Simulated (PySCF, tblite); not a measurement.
# CH₂F₃NO₄S₂: changes of charge, part 2 of 2

tblite 0.8.0 and PySCF 2.14.0. Atoms count from 0. Earlier steps stand in the parts before.

## Step 11: Single point (CH₂F₃NO₄S₂+ (doublet), F[CH]F.O=[S+](=O)NS(=O)(=O)F): wB97X-D3(BJ)/ma-def2-SVP

Geometry: PBE0-D3(BJ)/ma-def2-SVP.

Job settings and geometry (Å):

```
{"job": {"kind": "sp", "xc": "wB97X", "basis": "ma-def2-SVP", "d3": "d3bj", "grid": 2}, "charge": 1, "multiplicity": 2}
O      1.698736     1.285974    -2.097207
S      1.520438     0.872945    -0.747370
O      0.952634     1.641047     0.323354
F      2.857923     0.248973    -0.217397
N      0.589816    -0.570362    -0.824044
S     -0.162769    -1.233239     0.474018
O     -1.003078    -2.321072     0.036704
O      0.646420    -1.130235     1.666284
C     -1.736871     0.456263     1.063774
F     -2.511357    -0.208329     1.809524
F     -2.218920     0.779998    -0.065407
H      0.314396    -0.908641    -1.755392
H     -0.962670     1.105588     1.513317
```

The log of the run:

```text
final grid: 136080 points
cycle   1  E = -1489.6432432370  dE = -2.862e-02  |g| = 1.568e-01  |ddm| = 1.059e+00
cycle   2  E = -1489.6476517736  dE = -4.409e-03  |g| = 1.234e-01  |ddm| = 3.597e-01
cycle   3  E = -1489.6530849444  dE = -5.433e-03  |g| = 3.691e-02  |ddm| = 1.600e-01
cycle   4  E = -1489.6535833869  dE = -4.984e-04  |g| = 6.504e-03  |ddm| = 3.717e-02
cycle   5  E = -1489.6536101569  dE = -2.677e-05  |g| = 4.116e-03  |ddm| = 1.266e-02
cycle   6  E = -1489.6536233308  dE = -1.317e-05  |g| = 1.588e-03  |ddm| = 9.410e-03
cycle   7  E = -1489.6536256202  dE = -2.289e-06  |g| = 7.162e-04  |ddm| = 3.386e-03
cycle   8  E = -1489.6536266144  dE = -9.942e-07  |g| = 4.091e-04  |ddm| = 2.758e-03
cycle   9  E = -1489.6536269658  dE = -3.515e-07  |g| = 1.570e-04  |ddm| = 1.821e-03
cycle  10  E = -1489.6536270564  dE = -9.058e-08  |g| = 8.757e-05  |ddm| = 9.297e-04
cycle  11  E = -1489.6536270739  dE = -1.748e-08  |g| = 5.727e-05  |ddm| = 3.396e-04
cycle  12  E = -1489.6536270820  dE = -8.099e-09  |g| = 3.033e-05  |ddm| = 2.462e-04
converged SCF energy = -1489.6536270820
```

It took 76 s on 1 thread of Arm Neoverse N1, shared host; peak memory 0.87 GiB.

## Step 12: Single point (CH2F3NO4S2): wB97X-D3(BJ)/ma-def2-SVP in acetonitrile

Geometry: PBE0-D3(BJ)/ma-def2-SVP.

Job settings and geometry (Å):

```
{"job": {"kind": "sp", "xc": "wB97X", "basis": "ma-def2-SVP", "d3": "d3bj", "grid": 2, "solvent": "acetonitrile"}, "charge": 0, "multiplicity": 1}
O      1.800523     1.358254    -2.045643
S      1.519063     0.933063    -0.704872
O      1.142044     1.802687     0.375250
F      2.812984     0.146150    -0.205374
N      0.416273    -0.291507    -0.793537
S     -0.315050    -1.086642     0.526289
O     -0.949695    -2.237810    -0.077468
O      0.626013    -1.153261     1.620207
C     -1.600953     0.172595     0.991120
F     -2.304030    -0.346956     1.991374
F     -2.386613     0.379437    -0.060756
H      0.315100    -0.755024    -1.698536
H     -1.082145     1.096941     1.297511
```

The log of the run:

```text
final grid: 136080 points
cycle   1  E = -1490.0914785200  dE = -1.767e-03  |g| = 4.506e-02  |ddm| = 4.441e-01
cycle   2  E = -1490.0913963586  dE =  8.216e-05  |g| = 5.362e-02  |ddm| = 1.073e-01
cycle   3  E = -1490.0919270313  dE = -5.307e-04  |g| = 4.304e-03  |ddm| = 5.775e-02
cycle   4  E = -1490.0919350694  dE = -8.038e-06  |g| = 1.515e-03  |ddm| = 1.767e-02
cycle   5  E = -1490.0919357868  dE = -7.174e-07  |g| = 7.392e-04  |ddm| = 4.863e-03
cycle   6  E = -1490.0919358960  dE = -1.092e-07  |g| = 1.426e-04  |ddm| = 1.013e-03
cycle   7  E = -1490.0919359039  dE = -7.845e-09  |g| = 6.182e-05  |ddm| = 4.630e-04
converged SCF energy = -1490.0919359039
```

Wall time 34 s (1 thread of Arm Neoverse N1, shared host); peak memory 0.87 GiB.

## Step 13: Single point (CH₂F₃NO₄S₂+ (doublet), F[CH]F.O=[S+](=O)NS(=O)(=O)F): wB97X-D3(BJ)/ma-def2-SVP in acetonitrile

Geometry: PBE0-D3(BJ)/ma-def2-SVP.

Job settings and geometry (Å):

```
{"job": {"kind": "sp", "xc": "wB97X", "basis": "ma-def2-SVP", "d3": "d3bj", "grid": 2, "solvent": "acetonitrile"}, "charge": 1, "multiplicity": 2}
O      1.698736     1.285974    -2.097207
S      1.520438     0.872945    -0.747370
O      0.952634     1.641047     0.323354
F      2.857923     0.248973    -0.217397
N      0.589816    -0.570362    -0.824044
S     -0.162769    -1.233239     0.474018
O     -1.003078    -2.321072     0.036704
O      0.646420    -1.130235     1.666284
C     -1.736871     0.456263     1.063774
F     -2.511357    -0.208329     1.809524
F     -2.218920     0.779998    -0.065407
H      0.314396    -0.908641    -1.755392
H     -0.962670     1.105588     1.513317
```

The log of the run:

```text
final grid: 136080 points
cycle   1  E = -1489.7585853234  dE = -2.751e-03  |g| = 4.795e-02  |ddm| = 3.332e-01
cycle   2  E = -1489.7582509229  dE =  3.344e-04  |g| = 5.990e-02  |ddm| = 1.102e-01
cycle   3  E = -1489.7595971703  dE = -1.346e-03  |g| = 5.236e-03  |ddm| = 5.564e-02
cycle   4  E = -1489.7596317922  dE = -3.462e-05  |g| = 2.631e-03  |ddm| = 1.661e-02
cycle   5  E = -1489.7596438360  dE = -1.204e-05  |g| = 1.553e-03  |ddm| = 1.047e-02
cycle   6  E = -1489.7596480246  dE = -4.189e-06  |g| = 6.807e-04  |ddm| = 6.100e-03
cycle   7  E = -1489.7596497057  dE = -1.681e-06  |g| = 3.718e-04  |ddm| = 5.819e-03
cycle   8  E = -1489.7596498536  dE = -1.479e-07  |g| = 1.475e-04  |ddm| = 1.379e-03
cycle   9  E = -1489.7596498793  dE = -2.569e-08  |g| = 6.395e-05  |ddm| = 4.709e-04
cycle  10  E = -1489.7596498855  dE = -6.150e-09  |g| = 3.694e-05  |ddm| = 1.598e-04
converged SCF energy = -1489.7596498855
```

It took 67 s on 1 thread of Arm Neoverse N1, shared host; peak memory 0.87 GiB.

## Step 14: Single point (CH₂F₃NO₄S₂− (doublet)): wB97X-D3(BJ)/ma-def2-SVP

Geometry: PBE0-D3(BJ)/ma-def2-SVP, that of another charge or spin state.

Job settings and geometry (Å):

```
{"job": {"kind": "sp", "xc": "wB97X", "basis": "ma-def2-SVP", "d3": "d3bj", "grid": 2}, "charge": -1, "multiplicity": 2}
O      1.800523     1.358254    -2.045643
S      1.519063     0.933063    -0.704872
O      1.142044     1.802687     0.375250
F      2.812984     0.146150    -0.205374
N      0.416273    -0.291507    -0.793537
S     -0.315050    -1.086642     0.526289
O     -0.949695    -2.237810    -0.077468
O      0.626013    -1.153261     1.620207
C     -1.600953     0.172595     0.991120
F     -2.304030    -0.346956     1.991374
F     -2.386613     0.379437    -0.060756
H      0.315100    -0.755024    -1.698536
H     -1.082145     1.096941     1.297511
```

The log of the run:

```text
final grid: 136080 points
cycle   1  E = -1490.0332143998  dE = -3.967e-03  |g| = 1.106e-01  |ddm| = 6.306e+00
cycle   2  E = -1490.0320939238  dE =  1.120e-03  |g| = 1.295e-01  |ddm| = 5.746e+00
cycle   3  E = -1490.0385463835  dE = -6.452e-03  |g| = 1.802e-02  |ddm| = 1.797e+00
cycle   4  E = -1490.0387109216  dE = -1.645e-04  |g| = 4.650e-03  |ddm| = 2.144e-01
cycle   5  E = -1490.0387963743  dE = -8.545e-05  |g| = 3.819e-03  |ddm| = 4.364e-01
cycle   6  E = -1490.0388971077  dE = -1.007e-04  |g| = 2.823e-03  |ddm| = 5.776e-01
cycle   7  E = -1490.0389724291  dE = -7.532e-05  |g| = 2.234e-03  |ddm| = 5.671e-01
cycle   8  E = -1490.0390360474  dE = -6.362e-05  |g| = 1.576e-03  |ddm| = 6.866e-01
cycle   9  E = -1490.0390856959  dE = -4.965e-05  |g| = 1.043e-03  |ddm| = 8.483e-01
cycle  10  E = -1490.0391118573  dE = -2.616e-05  |g| = 6.702e-04  |ddm| = 7.797e-01
cycle  11  E = -1490.0391204649  dE = -8.608e-06  |g| = 3.868e-04  |ddm| = 4.447e-01
cycle  12  E = -1490.0391225706  dE = -2.106e-06  |g| = 2.370e-04  |ddm| = 1.931e-01
cycle  13  E = -1490.0391231209  dE = -5.502e-07  |g| = 1.810e-04  |ddm| = 6.951e-02
cycle  14  E = -1490.0391232195  dE = -9.863e-08  |g| = 1.005e-04  |ddm| = 4.645e-02
cycle  15  E = -1490.0391233276  dE = -1.081e-07  |g| = 5.973e-05  |ddm| = 3.822e-02
cycle  16  E = -1490.0391233513  dE = -2.372e-08  |g| = 4.179e-05  |ddm| = 1.316e-02
cycle  17  E = -1490.0391233643  dE = -1.301e-08  |g| = 3.166e-05  |ddm| = 7.298e-03
cycle  18  E = -1490.0391233712  dE = -6.918e-09  |g| = 2.693e-05  |ddm| = 5.675e-03
converged SCF energy = -1490.0391233712
```

Run time: 1.9 min. Hardware: 1 thread of Arm Neoverse N1, shared host; peak memory 0.87 GiB.

## Step 15: Single point (CH2F3NO4S2− (doublet)): wB97X-D3(BJ)/ma-def2-SVP in acetonitrile

Geometry: PBE0-D3(BJ)/ma-def2-SVP, that of another charge or spin state.

The job, as its differences from that of step 14:

```diff
@@ -1,2 +1,2 @@
-{"job": {"kind": "sp", "xc": "wB97X", "basis": "ma-def2-SVP", "d3": "d3bj", "grid": 2}, "charge": -1, "multiplicity": 2}
+{"job": {"kind": "sp", "xc": "wB97X", "basis": "ma-def2-SVP", "d3": "d3bj", "grid": 2, "solvent": "acetonitrile"}, "charge": -1, "multiplicity": 2}
 O      1.800523     1.358254    -2.045643
```

The log of the run, shortened:

```text
final grid: 136080 points
cycle   1  E = -1490.1057109331  dE = -6.957e-03  |g| = 1.010e-01  |ddm| = 2.257e+00
cycle   2  E = -1490.1062567251  dE = -5.458e-04  |g| = 1.212e-01  |ddm| = 6.297e+00
cycle   3  E = -1490.1120951959  dE = -5.838e-03  |g| = 1.954e-02  |ddm| = 7.831e-01
cycle   4  E = -1490.1126457508  dE = -5.506e-04  |g| = 1.210e-02  |ddm| = 8.883e-01
cycle   5  E = -1490.1139395889  dE = -1.294e-03  |g| = 9.832e-03  |ddm| = 3.111e+00
cycle   6  E = -1490.1146957060  dE = -7.561e-04  |g| = 6.678e-03  |ddm| = 2.319e+00
cycle   7  E = -1490.1153203493  dE = -6.246e-04  |g| = 3.961e-03  |ddm| = 2.697e+00
cycle   8  E = -1490.1155113342  dE = -1.910e-04  |g| = 3.662e-03  |ddm| = 1.075e+00
cycle   9  E = -1490.1156239521  dE = -1.126e-04  |g| = 2.573e-03  |ddm| = 8.134e-01
cycle  10  E = -1490.1157179188  dE = -9.397e-05  |g| = 2.198e-03  |ddm| = 7.403e-01
[... 4 cycles left out ...]
cycle  15  E = -1490.1159365077  dE = -1.716e-05  |g| = 6.297e-04  |ddm| = 3.533e-01
cycle  16  E = -1490.1159413483  dE = -4.841e-06  |g| = 3.967e-04  |ddm| = 1.260e-01
cycle  17  E = -1490.1159437497  dE = -2.401e-06  |g| = 2.846e-04  |ddm| = 1.302e-01
cycle  18  E = -1490.1159442319  dE = -4.822e-07  |g| = 2.122e-04  |ddm| = 4.081e-02
cycle  19  E = -1490.1159447769  dE = -5.450e-07  |g| = 1.510e-04  |ddm| = 8.322e-02
cycle  20  E = -1490.1159449576  dE = -1.806e-07  |g| = 1.141e-04  |ddm| = 2.919e-02
cycle  21  E = -1490.1159450984  dE = -1.408e-07  |g| = 7.421e-05  |ddm| = 3.769e-02
cycle  22  E = -1490.1159451554  dE = -5.696e-08  |g| = 4.631e-05  |ddm| = 3.268e-02
cycle  23  E = -1490.1159451769  dE = -2.153e-08  |g| = 2.963e-05  |ddm| = 1.171e-02
cycle  24  E = -1490.1159451811  dE = -4.164e-09  |g| = 1.915e-05  |ddm| = 5.878e-03
converged SCF energy = -1490.1159451811
```

It took 2.5 min on 1 thread of Arm Neoverse N1, shared host; peak memory 0.87 GiB.

## Step 16: Changes of charge: wB97X-D3(BJ)/ma-def2-SVP

This step combines the energies above: geometries from PBE0-D3(BJ)/ma-def2-SVP, zero-point and thermal terms from GFN2-xTB.

The job, as its differences from that of step 15:

```diff
@@ -1,2 +1,2 @@
-{"job": {"kind": "sp", "xc": "wB97X", "basis": "ma-def2-SVP", "d3": "d3bj", "grid": 2, "solvent": "acetonitrile"}, "charge": -1, "multiplicity": 2}
+{"job": {"kind": "rx", "dirs": [1, -1], "geom": {"xc": "PBE0", "basis": "ma-def2-SVP", "d3": "d3bj", "grid": 1}, "level": {"xc": "wB97X", "basis": "ma-def2-SVP", "d3": "d3bj", "solvents": ["acetonitrile"]}}, "charge": 0, "multiplicity": 1}
 O      1.800523     1.358254    -2.045643
```

Output (the driver's rows laid out field by field):

```text
ionisation and electron attachment, wB97X-D3(BJ)/ma-def2-SVP // PBE0-D3(BJ)/ma-def2-SVP

row 1
  change                  oxidation
  charge                  1
  multiplicity            2
  vertical_ev             12.5381
  vertical_s2             0.761
  formula                 CH2F3NO4S2
  smiles                  F[CH]F.O=[S+](=O)NS(=O)(=O)F
  kept                    no
  pieces                  2
  point_group             C1
  faults                  thermal_terms_from_another_structure
  adiabatic_electronic_ev 11.4069
  adiabatic_ev            11.3612
  free_energy_ev          11.3214
  s2                      0.756
  bonds_moved             5 8 1.859 2.383; 1 4 1.65 1.719; 4 5 1.706 1.64; 8 9 1.328 1.264
  spin_on                 8 C 0.275; 7 O 0.218; 6 O 0.181; 5 S 0.084
  charge_moved            8 C 0.235; 6 O 0.163; 7 O 0.16; 9 F 0.145
  vertical_back_ev        9.4285
  relaxation_parent_ev    1.9783
  relaxation_ion_ev       1.1312
  reorganisation_ev       3.1095
  solution                solvent acetonitrile, absolute_potential_v 8.9565, solvation_parent_kj -50.18, solvation_ion_kj -278.36

row 2
  change                  reduction
  charge                  -1
  multiplicity            2
  vertical_ev             -0.917
  vertical_s2             0.752
  unbound                 yes
```

Wall time 45 min (1 thread of Arm Neoverse N1, shared host); peak memory 0.87 GiB.

Energy taken up on oxidation, or given off on reduction (eV; adiabatic with zero-point energy):

```csv
change,product,vertical,adiabatic,free energy,reorganisation,⟨S²⟩
oxidation (multiplicity 2),"CH2F3NO4S2 (held by a long bond, 2.38 Å)",12.54,11.36,11.32,3.11,0.76
reduction (multiplicity 2),–,-0.92,–,–,–,–
```

On oxidation to multiplicity 2 charge changes most on C8 (+0.23 e), O6 (+0.16 e), O7 (+0.16 e); the spin sits on C8 (0.28), O7 (0.22), O6 (0.18); the bond S5–C8 goes from 1.859 to 2.383 Å; the absolute potential is 8.96 V in acetonitrile.

The driver flags rows whose values are rough: thermal terms taken from another structure (oxidation).

## Step 17: Single point (CH2F3NO4S2): BHandHLYP/ma-def2-SVP

Geometry: PBE0-D3(BJ)/ma-def2-SVP.

The job, as its differences from that of step 16:

```diff
@@ -1,2 +1,2 @@
-{"job": {"kind": "rx", "dirs": [1, -1], "geom": {"xc": "PBE0", "basis": "ma-def2-SVP", "d3": "d3bj", "grid": 1}, "level": {"xc": "wB97X", "basis": "ma-def2-SVP", "d3": "d3bj", "solvents": ["acetonitrile"]}}, "charge": 0, "multiplicity": 1}
+{"job": {"kind": "sp", "xc": "BHandHLYP", "basis": "ma-def2-SVP", "grid": 4}, "charge": 0, "multiplicity": 1}
 O      1.800523     1.358254    -2.045643
```

The log of the run:

```text
coarse grid: 14240 points
cycle   1  E = -1488.9241968543  dE =  3.566e+00  |g| = 1.692e+00  |ddm| = 4.869e+00
cycle   2  E = -1488.1282117701  dE =  7.960e-01  |g| = 2.714e+00  |ddm| = 5.958e+00
cycle   3  E = -1489.4773646533  dE = -1.349e+00  |g| = 2.174e-01  |ddm| = 3.858e+00
cycle   4  E = -1489.4844836235  dE = -7.119e-03  |g| = 1.114e-01  |ddm| = 3.592e-01
cycle   5  E = -1489.4868437150  dE = -2.360e-03  |g| = 1.175e-02  |ddm| = 1.157e-01
cycle   6  E = -1489.4868673977  dE = -2.368e-05  |g| = 5.958e-03  |ddm| = 2.187e-02
cycle   7  E = -1489.4868738162  dE = -6.419e-06  |g| = 2.200e-03  |ddm| = 7.890e-03
final grid: 344832 points
cycle   8  E = -1489.6062816190  dE = -1.324e-05  |g| = 3.695e-03  |ddm| = 3.435e-02
cycle   9  E = -1489.6062794580  dE =  2.161e-06  |g| = 5.093e-03  |ddm| = 8.448e-03
cycle  10  E = -1489.6062842711  dE = -4.813e-06  |g| = 4.253e-04  |ddm| = 4.892e-03
cycle  11  E = -1489.6062843013  dE = -3.015e-08  |g| = 2.135e-04  |ddm| = 6.061e-04
cycle  12  E = -1489.6062843111  dE = -9.827e-09  |g| = 4.224e-05  |ddm| = 3.234e-04
converged SCF energy = -1489.6062843111
```

Wall time 53 s (1 thread of Arm Neoverse N1, shared host); peak memory 0.87 GiB.

## Step 18: Changes of charge: BHandHLYP/ma-def2-SVP

This step combines the energies above: geometries from PBE0-D3(BJ)/ma-def2-SVP, zero-point and thermal terms from GFN2-xTB.

The job, as its differences from that of step 17:

```diff
@@ -1,2 +1,2 @@
-{"job": {"kind": "sp", "xc": "BHandHLYP", "basis": "ma-def2-SVP", "grid": 4}, "charge": 0, "multiplicity": 1}
+{"job": {"kind": "rx", "dirs": [1, -1], "geom": {"xc": "PBE0", "basis": "ma-def2-SVP", "d3": "d3bj", "grid": 1}, "level": {"xc": "BHandHLYP", "basis": "ma-def2-SVP", "grid": 4}}, "charge": 0, "multiplicity": 1}
 O      1.800523     1.358254    -2.045643
```

The log of the run:

```text
ionisation and electron attachment, BHandHLYP/ma-def2-SVP // PBE0-D3(BJ)/ma-def2-SVP
```

It took 9.1 min on 1 thread of Arm Neoverse N1, shared host.

Diagnosis: The job ran out of its time limit before it wrote results. Cure: ask for fewer states or a smaller basis, or allow more time.

## Step 19: Summary of results

What follows sums up all 2 parts.

```
                                    quantity                                                      value
   strongest single infrared mode (GFN2-xTB)                                      1172 cm⁻¹, 598 km/mol
                zero-point energy (GFN2-xTB)                                              36.1 kcal/mol
                                 point group                                                         C1
        rotational constants (main isotopes)                                       1.55, 0.59, 0.55 GHz
ionisation energy (wB97X-D3(BJ)/ma-def2-SVP)                      vertical 12.54 eV, adiabatic 11.36 eV
electron affinity (wB97X-D3(BJ)/ma-def2-SVP)  vertical -0.92 eV (unbound: the value hangs on the basis)
                                        runs                         1 failed, 0 ended on unsound input
```

**Reading.** All 33 modes are real, so the xTB geometry is a minimum. The strongest single mode, at 1172 cm⁻¹, is spread over several atoms, O2, O0, S1 among them. Unscaled tight-binding wavenumbers are off by several per cent, some by more. Its intensities can rank the bands wrongly. Relaxing lowered the energy by 0.573 eV in 12 steps; the close pair that moved most is S1–O2, from 1.407 to 1.437 Å (PBE0/ma-def2-SVP). At wB97X-D3(BJ)/ma-def2-SVP, relaxation with the zero-point term after oxidation moves the energy taken up from 12.54 eV (vertical) to 11.36 eV (adiabatic, with zero-point energy). The driver flags rows whose values are rough: thermal terms taken from another structure (oxidation).
